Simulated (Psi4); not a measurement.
**UPBE0/jun-cc-pVTZ (sweep point 8) run of [H2]+ (SMILES [H][H+])**

What is the vertical electron affinity of [H2]+ at UPBE0/jun-cc-pVTZ (sweep point 8)? 

Program for the calculation: Psi4 1.11.

### Step 1. Starting point

The species is [H2]+ (2 atoms), meant as a doublet with charge +1. SMILES: `[H][H+]`. Geometry: relaxed at GFN2-xTB.

### Step 2. The energy at UPBE0/jun-cc-pVTZ (sweep point 8)

h2.in reads:

```
memory 1.6 GB

molecule {
  1 2
  H      0.00000000     0.00000000     0.00000000
  H      0.00000000     0.00000000     1.94057865
  units bohr
  symmetry c1
}

set {
  reference uks
  puream true
  scf_type pk
  dft_radial_points 99
  dft_spherical_points 590
  maxiter 150
}

energy('pbe0/jun-cc-pVTZ')
```

Command:

```
$ psi4 -i h2.in -o h2.out -n 1
```

h2.out:

```text
[...]
  Running in c1 symmetry.
[...]
  Nuclear repulsion =    0.515310214301286
[...]
  Multiplicity = 2
[...]
  Nalpha       = 1
  Nbeta        = 0
[...]
    Number of basis functions: 28
[...]
   @UKS iter   1:    -0.59072444710602    3.50721e-01   4.50174e-03 ADIIS/DIIS
[...]
   @UKS iter   4:    -0.60809729749608   -1.26137e-08   3.33482e-07 DIIS
[...]
   @S^2 Observed:                7.500000000E-01
[...]
    Orbital Energies [Eh]
    ---------------------
    Alpha Occupied:
       1A     -0.944596
    Alpha Virtual:
       2A     -0.406811     3A     -0.095782     4A      0.044178
       5A      0.062083     6A      0.062083     7A      0.403108
       8A      0.481073     9A      0.481073    10A      0.917552
      11A      1.709461    12A      1.829154    13A      2.372004
      14A      2.372004    15A      2.440078    16A      2.440078
      17A      2.546326    18A      3.033489    19A      3.033489
      20A      3.110723    21A      3.110723    22A      3.177510
      23A      3.177510    24A      3.323226    25A      4.039389
[...]
  @UKS Final Energy:    -0.60809729749608
   => Energetics <=
    Nuclear Repulsion Energy =              0.5153102143012859
    One-Electron Energy =                  -1.1168076034663628
    Two-Electron Energy =                   0.2518205804177809
    DFT Exchange-Correlation Energy =      -0.2584204887487823
    Empirical Dispersion Energy =           0.0000000000000000
    VV10 Nonlocal Energy =                  0.0000000000000000
    Total Energy =                         -0.6080972974960783
[...]
 Multipole Moments:
 ------------------------------------------------------------------------------------
     Multipole            Electronic (a.u.)      Nuclear  (a.u.)        Total (a.u.)
 ------------------------------------------------------------------------------------
 L = 1.  Multiply by 2.5417464519 to convert [e a0] to [Debye]
 Dipole X            :         -0.0000000            0.0000000           -0.0000000
 Dipole Y            :          0.0000000            0.0000000            0.0000000
 Dipole Z            :         -0.0000000            0.0000000           -0.0000000
 Magnitude           :                                                    0.0000000
[...]
```

It took 2.3 s on 1 thread of Intel Xeon Platinum 8488C (Sapphire Rapids), shared host; peak memory 0.29 GiB.

### Step 3. Singlet neutral H2

input.in reads:

```
memory 1600 mb

molecule molecule1 {
  0 1
  H      0.00000000     0.00000000     0.00000000
  H      0.00000000     0.00000000     1.94057865
  units au
  symmetry c1
}

set puream true
set scf_type pk
set dft_radial_points 99
set dft_spherical_points 590

E, wfn = energy('pbe0/jun-cc-pVTZ', return_wfn=True)
```

Command:

```
$ psi4 -n 1 input.in input.out
```

input.out, shortened:

```text
[...]
  Running in c1 symmetry.
[...]
  Nuclear repulsion =    0.515310214301286
[...]
  Multiplicity = 1
[...]
  Nalpha       = 1
  Nbeta        = 1
[...]
    Number of basis functions: 28
[...]
   @RKS iter   1:    -1.13620938880807   -1.94763e-01   1.41198e-03 DIIS/ADIIS
[...]
   @RKS iter   4:    -1.13740864577809   -5.33127e-09   6.01264e-08 DIIS
[...]
    Orbital Energies [Eh]
    ---------------------
    Doubly Occupied:
       1A     -0.391097
    Virtual:
       2A      0.011677     3A      0.230478     4A      0.391274
       5A      0.504909     6A      0.504909     7A      0.821705
       8A      0.884633     9A      0.884633    10A      1.303351
      11A      2.250977    12A      2.348865    13A      2.926947
      14A      2.926947    15A      2.951657    16A      2.951657
      17A      3.123568    18A      3.532640    19A      3.532640
      20A      3.641311    21A      3.641311    22A      3.713799
      23A      3.713799    24A      3.811986    25A      4.557638
[...]
  @RKS Final Energy:    -1.13740864577809
   => Energetics <=
    Nuclear Repulsion Energy =              0.5153102143012859
    One-Electron Energy =                  -2.1865292011334967
    Two-Electron Energy =                   1.0058501332228829
    DFT Exchange-Correlation Energy =      -0.4720397921687657
    Empirical Dispersion Energy =           0.0000000000000000
    VV10 Nonlocal Energy =                  0.0000000000000000
    Total Energy =                         -1.1374086457780936
[...]
 Multipole Moments:
 ------------------------------------------------------------------------------------
     Multipole            Electronic (a.u.)      Nuclear  (a.u.)        Total (a.u.)
 ------------------------------------------------------------------------------------
 L = 1.  Multiply by 2.5417464519 to convert [e a0] to [Debye]
 Dipole X            :         -0.0000000            0.0000000           -0.0000000
 Dipole Y            :         -0.0000000            0.0000000           -0.0000000
 Dipole Z            :         -0.0000000            0.0000000           -0.0000000
 Magnitude           :                                                    0.0000000
[...]
```

It took 2 s on 1 thread of Intel Xeon Platinum 8488C (Sapphire Rapids), shared host; peak memory 0.3 GiB.

### Step 4. Results

Level: UPBE0/jun-cc-pVTZ (sweep point 8).

| quantity | value |
| --- | --- |
| doublet [H2]+: total energy | -0.60810 Eh |
| doublet [H2]+: HOMO energy (highest over α and β) | -25.70 eV |
| doublet [H2]+: ⟨S²⟩ | 0.750 |
| singlet neutral H2: total energy | -1.13741 Eh |
| singlet neutral H2: dipole moment | 0.00 D |
| singlet neutral H2: HOMO energy | -10.64 eV |
| singlet neutral H2: LUMO energy | 0.32 eV |
| singlet neutral H2: HOMO–LUMO gap | 10.96 eV |
| vertical electron affinity (to the singlet neutral) | 14.403 eV |

What this shows: At fixed nuclei the extra electron is bound by 14.40 eV (332 kcal/mol).
